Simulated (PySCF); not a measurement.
# C2H8GeO2: NMR shifts at several levels of theory, part 2 of 2

PySCF 2.14.0. Atoms count from 0. The steps go on from the part before.

### 9 NMR shieldings: wB97X-D/pcSseg-1

The job: settings as JSON, then the geometry in Å.

```
{"job": {"kind": "nmr", "xc": "wB97X-D", "basis": "pcSseg-1", "pop": false}, "charge": 0, "multiplicity": 1}
C     -1.910197     0.680581    -0.906256
O     -1.176926    -0.503723    -1.060480
Ge    -0.195616    -1.127918     0.280332
O      1.102222     0.027175     0.642431
C      2.085337     0.308162    -0.316607
H     -1.258615     1.565624    -0.785131
H     -2.524750     0.831979    -1.807666
H     -2.594338     0.646528    -0.036002
H     -1.016965    -1.189088     1.574927
H      0.378005    -2.446592    -0.254656
H      2.806815     1.016982     0.119438
H      2.646562    -0.595359    -0.624430
H      1.664021     0.768642    -1.229211
```

Level: GIAO wB97X-D/pcSseg-1 NMR shielding, non-relativistic, gas phase.

The program printed:

```text
coarse grid: 47912 points
cycle   1  E = -2308.0430828546  dE = -2.487e-01  |g| = 1.247e+00  |ddm| = 3.112e+00
cycle   2  E = -2307.9367449433  dE =  1.063e-01  |g| = 1.468e+00  |ddm| = 1.456e+00
cycle   3  E = -2308.2397540812  dE = -3.030e-01  |g| = 9.776e-02  |ddm| = 8.556e-01
cycle   4  E = -2308.2412245570  dE = -1.470e-03  |g| = 4.380e-02  |ddm| = 7.402e-02
cycle   5  E = -2308.2414374603  dE = -2.129e-04  |g| = 5.662e-03  |ddm| = 2.467e-02
cycle   6  E = -2308.2414432236  dE = -5.763e-06  |g| = 1.273e-03  |ddm| = 5.933e-03
final grid: 100848 points
cycle   7  E = -2308.2409523583  dE = -1.913e-06  |g| = 7.574e-04  |ddm| = 2.699e-03
cycle   8  E = -2308.2409524493  dE = -9.103e-08  |g| = 5.553e-04  |ddm| = 8.728e-04
cycle   9  E = -2308.2409525132  dE = -6.386e-08  |g| = 1.160e-04  |ddm| = 3.505e-04
cycle  10  E = -2308.2409525165  dE = -3.328e-09  |g| = 6.836e-05  |ddm| = 1.409e-04
cycle  11  E = -2308.2409525177  dE = -1.221e-09  |g| = 1.418e-05  |ddm| = 7.157e-05
cycle  12  E = -2308.2409525178  dE = -9.550e-11  |g| = 5.675e-06  |ddm| = 2.547e-05
converged SCF energy = -2308.2409525178

GIAO shielding tensors (ppm)
atom      isotropic    diamagn.    paramagn.     s11        s22        s33       span
  0 C      129.380     243.243    -113.863    100.463    105.579    182.099     81.637
  1 O      311.505     401.664     -90.160    241.310    335.319    357.884    116.574
  2 Ge    1316.338    2757.562   -1441.224   1270.286   1287.887   1390.843    120.558
  3 O      311.313     402.209     -90.896    240.437    335.043    358.459    118.023
  4 C      129.651     242.255    -112.604    100.569    106.148    182.236     81.668
  5 H       27.646      30.721      -3.075     22.708     25.957     34.273     11.565
  6 H       27.575      27.771      -0.195     23.377     24.977     34.373     10.997
  7 H       27.937      29.233      -1.296     23.946     25.289     34.577     10.630
  8 H       26.385      29.138      -2.753     20.139     21.569     37.448     17.309
  9 H       26.371      28.805      -2.434     20.124     21.538     37.451     17.327
 10 H       27.586      27.999      -0.413     23.406     24.985     34.366     10.960
 11 H       27.927      28.560      -0.633     23.891     25.277     34.613     10.722
 12 H       27.652      30.172      -2.520     22.667     26.035     34.253     11.587
```

Wall time 16 s (1 thread of Arm Neoverse V2, shared host); peak memory 0.82 GiB.

This run: δ C0 55.0, O1 21.8, Ge2 14, H8 5.00, H5 3.66 ppm (means over like atoms).

### 10 Shielding tensors: LC-wPBE/pcSseg-1

Settings changed since step 9:

```diff
@@ -1,2 +1,2 @@
-{"job": {"kind": "nmr", "xc": "wB97X-D", "basis": "pcSseg-1", "pop": false}, "charge": 0, "multiplicity": 1}
+{"job": {"kind": "nmr", "xc": "LC-wPBE", "basis": "pcSseg-1", "pop": false}, "charge": 0, "multiplicity": 1}
 C     -1.910197     0.680581    -0.906256
```

Level: GIAO LC-wPBE/pcSseg-1 NMR shielding, non-relativistic, gas phase.

The program printed:

```text
coarse grid: 47912 points
cycle   1  E = -2307.6445498791  dE = -2.256e-01  |g| = 1.310e+00  |ddm| = 3.098e+00
cycle   2  E = -2307.5983918769  dE =  4.616e-02  |g| = 1.408e+00  |ddm| = 1.312e+00
cycle   3  E = -2307.8472822596  dE = -2.489e-01  |g| = 8.734e-02  |ddm| = 7.347e-01
cycle   4  E = -2307.8485630806  dE = -1.281e-03  |g| = 3.668e-02  |ddm| = 6.840e-02
cycle   5  E = -2307.8487418000  dE = -1.787e-04  |g| = 8.235e-03  |ddm| = 2.479e-02
cycle   6  E = -2307.8487528215  dE = -1.102e-05  |g| = 1.698e-03  |ddm| = 8.082e-03
cycle   7  E = -2307.8487539077  dE = -1.086e-06  |g| = 4.332e-04  |ddm| = 2.038e-03
final grid: 100848 points
cycle   8  E = -2307.8487368228  dE = -1.483e-07  |g| = 5.970e-04  |ddm| = 1.232e-03
cycle   9  E = -2307.8487368532  dE = -3.034e-08  |g| = 5.204e-04  |ddm| = 6.874e-04
cycle  10  E = -2307.8487369016  dE = -4.844e-08  |g| = 8.098e-05  |ddm| = 3.113e-04
cycle  11  E = -2307.8487369028  dE = -1.176e-09  |g| = 1.865e-05  |ddm| = 5.223e-05
cycle  12  E = -2307.8487369030  dE = -2.510e-10  |g| = 3.958e-06  |ddm| = 4.914e-05
converged SCF energy = -2307.8487369030

GIAO shielding tensors (ppm)
atom      isotropic    diamagn.    paramagn.     s11        s22        s33       span
  0 C      134.362     243.260    -108.899    105.798    110.630    186.657     80.859
  1 O      325.849     401.260     -75.411    258.959    347.425    371.162    112.203
  2 Ge    1310.646    2757.560   -1446.914   1267.182   1279.432   1385.325    118.143
  3 O      325.669     401.704     -76.035    258.121    347.139    371.747    113.627
  4 C      134.616     242.238    -107.622    105.903    111.167    186.777     80.874
  5 H       27.646      30.641      -2.996     22.620     26.036     34.281     11.661
  6 H       27.548      27.750      -0.202     23.219     24.943     34.483     11.265
  7 H       27.928      29.223      -1.295     23.819     25.336     34.630     10.811
  8 H       26.382      29.085      -2.702     20.122     21.511     37.513     17.391
  9 H       26.369      28.750      -2.381     20.106     21.483     37.517     17.411
 10 H       27.558      27.951      -0.392     23.248     24.950     34.476     11.228
 11 H       27.917      28.564      -0.647     23.769     25.312     34.670     10.901
 12 H       27.652      30.101      -2.450     22.577     26.123     34.255     11.679
```

It took 21 s on 1 thread of Arm Neoverse V2, shared host; peak memory 0.8 GiB.

Key values: δ C0 54.1, O1 13.0, Ge2 29, H8 4.95, H5 3.62 ppm (means over like atoms).

### 11 Shielding tensors: PBE0/STO-3G

Settings changed since step 10:

```diff
@@ -1,2 +1,2 @@
-{"job": {"kind": "nmr", "xc": "LC-wPBE", "basis": "pcSseg-1", "pop": false}, "charge": 0, "multiplicity": 1}
+{"job": {"kind": "nmr", "xc": "PBE0", "basis": "STO-3G", "pop": true}, "charge": 0, "multiplicity": 1}
 C     -1.910197     0.680581    -0.906256
```

Level: GIAO PBE0/STO-3G NMR shielding, non-relativistic, gas phase.

The program printed:

```text
coarse grid: 47912 points
cycle   1  E = -2280.8646443736  dE = -1.834e+00  |g| = 7.131e-01  |ddm| = 4.215e+00
cycle   2  E = -2280.8801199764  dE = -1.548e-02  |g| = 7.406e-01  |ddm| = 2.214e+00
cycle   3  E = -2281.0536088038  dE = -1.735e-01  |g| = 6.868e-02  |ddm| = 1.169e+00
cycle   4  E = -2281.0551471624  dE = -1.538e-03  |g| = 1.512e-02  |ddm| = 1.357e-01
cycle   5  E = -2281.0552369342  dE = -8.977e-05  |g| = 1.107e-03  |ddm| = 2.857e-02
cycle   6  E = -2281.0552375624  dE = -6.282e-07  |g| = 2.075e-04  |ddm| = 2.643e-03
final grid: 100848 points
cycle   7  E = -2281.0552291771  dE =  1.380e-09  |g| = 2.332e-04  |ddm| = 7.098e-04
cycle   8  E = -2281.0552291645  dE =  1.252e-08  |g| = 3.056e-04  |ddm| = 8.015e-04
cycle   9  E = -2281.0552291949  dE = -3.042e-08  |g| = 1.495e-05  |ddm| = 4.581e-04
cycle  10  E = -2281.0552291950  dE = -9.277e-11  |g| = 2.035e-06  |ddm| = 2.610e-05
converged SCF energy = -2281.0552291950

GIAO shielding tensors (ppm)
atom      isotropic    diamagn.    paramagn.     s11        s22        s33       span
  0 C      185.670     245.909     -60.239    160.687    165.232    231.091     70.404
  1 O      426.709     374.000      52.709    340.534    452.677    486.915    146.381
  2 Ge    1969.457    2732.808    -763.351   1770.727   1992.069   2145.577    374.850
  3 O      426.491     376.905      49.586    339.786    451.572    488.115    148.329
  4 C      185.832     245.817     -59.985    161.057    165.401    231.038     69.981
  5 H       30.878      32.036      -1.158     25.937     29.753     36.944     11.008
  6 H       30.488      28.628       1.860     26.175     26.913     38.376     12.202
  7 H       31.140      30.674       0.466     26.798     28.913     37.709     10.912
  8 H       30.101      32.203      -2.102     24.768     25.766     39.768     15.000
  9 H       30.097      31.825      -1.728     24.757     25.758     39.775     15.018
 10 H       30.497      29.230       1.267     26.200     26.923     38.367     12.167
 11 H       31.118      30.122       0.996     26.820     28.775     37.757     10.937
 12 H       30.911      31.701      -0.790     25.905     29.915     36.912     11.007
```

Wall time 3.5 s (1 thread of Arm Neoverse V2, shared host); peak memory 0.6 GiB.

Key values: δ C0 48.9, O1 -84.9, Ge2 83, H8 2.51, H5 1.77 ppm (means over like atoms).

### 12 NMR shieldings: PBE0/6-31G

Settings changed since step 11:

```diff
@@ -1,2 +1,2 @@
-{"job": {"kind": "nmr", "xc": "PBE0", "basis": "STO-3G", "pop": true}, "charge": 0, "multiplicity": 1}
+{"job": {"kind": "nmr", "xc": "PBE0", "basis": "6-31G", "pop": true}, "charge": 0, "multiplicity": 1}
 C     -1.910197     0.680581    -0.906256
```

Method: GIAO PBE0/6-31G NMR shielding, non-relativistic, gas phase.

The program printed:

```text
coarse grid: 47912 points
cycle   1  E = -2307.3762150709  dE = -1.177e-01  |g| = 8.630e-01  |ddm| = 3.201e+00
cycle   2  E = -2307.0639654202  dE =  3.122e-01  |g| = 1.519e+00  |ddm| = 2.397e+00
cycle   3  E = -2307.5301526285  dE = -4.662e-01  |g| = 2.691e-02  |ddm| = 1.615e+00
cycle   4  E = -2307.5303284834  dE = -1.759e-04  |g| = 1.378e-02  |ddm| = 5.282e-02
cycle   5  E = -2307.5303767699  dE = -4.829e-05  |g| = 3.893e-03  |ddm| = 1.654e-02
cycle   6  E = -2307.5303808409  dE = -4.071e-06  |g| = 4.488e-04  |ddm| = 4.362e-03
final grid: 100848 points
cycle   7  E = -2307.5303881948  dE = -5.005e-08  |g| = 3.550e-04  |ddm| = 1.181e-03
cycle   8  E = -2307.5303881824  dE =  1.239e-08  |g| = 4.435e-04  |ddm| = 6.295e-04
cycle   9  E = -2307.5303882198  dE = -3.736e-08  |g| = 7.449e-05  |ddm| = 3.672e-04
cycle  10  E = -2307.5303882208  dE = -1.007e-09  |g| = 1.190e-05  |ddm| = 7.555e-05
cycle  11  E = -2307.5303882208  dE = -4.729e-11  |g| = 2.832e-06  |ddm| = 1.498e-05
converged SCF energy = -2307.5303882208

GIAO shielding tensors (ppm)
atom      isotropic    diamagn.    paramagn.     s11        s22        s33       span
  0 C      147.500     241.910     -94.410    119.058    126.946    196.496     77.437
  1 O      301.830     394.087     -92.257    228.006    324.484    353.001    124.995
  2 Ge    1631.200    2748.830   -1117.630   1582.270   1603.498   1707.834    125.563
  3 O      301.724     395.229     -93.505    227.024    323.984    354.163    127.140
  4 C      147.822     241.267     -93.445    119.390    127.415    196.662     77.272
  5 H       28.799      28.156       0.644     23.544     27.339     35.514     11.969
  6 H       28.504      28.372       0.132     23.938     26.053     35.522     11.584
  7 H       29.126      28.333       0.793     24.857     26.631     35.890     11.033
  8 H       26.879      29.161      -2.283     20.351     22.146     38.139     17.789
  9 H       26.865      29.089      -2.224     20.338     22.111     38.145     17.807
 10 H       28.518      28.149       0.369     23.971     26.066     35.516     11.545
 11 H       29.105      28.221       0.885     24.813     26.593     35.910     11.097
 12 H       28.824      28.036       0.788     23.502     27.452     35.519     12.016
```

Wall time 6.7 s (1 thread of Arm Neoverse V2, shared host); peak memory 0.47 GiB.

Key values: δ C0 51.9, O1 16.7, Ge2 65, H8 5.74, H5 3.80 ppm (means over like atoms).

### 13 Side by side: NMR shifts

Shifts (ppm), means over like atoms, with basis size and wall time:

| run | C0 | H8 | H5 | O1 | Ge2 | functions | time |
| --- | --- | --- | --- | --- | --- | --- | --- |
| PBE0/pcSseg-1 | 55.1 | 5.07 | 3.69 | 27.8 | 14 | 149 | 11 s |
| mPW1PW91/pcSseg-1 | 55.1 | 5.06 | 3.68 | 27.5 | 13 | 149 | 11 s |
| WP04/pcSseg-1 | 56.6 | 4.54 | 3.50 | 31.2 | -40 | 149 | 12 s |
| B97-2/pcSseg-1 | 54.9 | 5.02 | 3.68 | 28.7 | 3 | 149 | 11 s |
| BHandHLYP/pcSseg-1 | 53.6 | 4.82 | 3.60 | 14.5 | -4 | 149 | 11 s |
| CAM-B3LYP/pcSseg-1 | 55.2 | 5.03 | 3.71 | 27.2 | 11 | 149 | 16 s |
| wB97X-D/pcSseg-1 | 55.0 | 5.00 | 3.66 | 21.8 | 14 | 149 | 16 s |
| LC-wPBE/pcSseg-1 | 54.1 | 4.95 | 3.62 | 13.0 | 29 | 149 | 21 s |
| PBE0/STO-3G | 48.9 | 2.51 | 1.77 | -84.9 | 83 | 46 | 3.5 s |
| PBE0/6-31G | 51.9 | 5.74 | 3.80 | 16.7 | 65 | 79 | 6.7 s |

### 14 Summary of results

What follows sums up all 2 parts.

| quantity | value |
| --- | --- |
| rotational constants (main isotopes) | 4.56, 2.47, 1.83 GHz |
| ¹³C shifts against TMS (PBE0/pcSseg-1, means over atoms taken as alike) | 55.1 ppm |
| ¹H shifts against TMS (PBE0/pcSseg-1, means over atoms taken as alike) | 5.07, 3.69 ppm |
| ¹⁷O shifts against H2O (PBE0/pcSseg-1, means over atoms taken as alike) | 27.8 ppm |
| ⁷³Ge shifts against GeMe4 (PBE0/pcSseg-1) | 14 ppm |
| range of the shift of Ge2 | -40 to 83 ppm |
| property runs in this session | 10, of which 0 failed and 1 gave unsound results |

In words: Single values in the summary come from the first run of each kind that ended normally (PBE0/pcSseg-1), which need not be the best level. Over 10 steps the energy fell by 0.154 eV; of the close pairs, Ge2–H9 changed most, 1.494 to 1.534 Å. In ppm, Ge2 moves most: its shift spreads over 122 ppm, from -40 (WP04/pcSseg-1) to 83 (PBE0/STO-3G). A minimal basis is unusable for shieldings, so that end is no result. Spin-orbit coupling is left out, which matters for shieldings and couplings at and beside the heavy atoms.
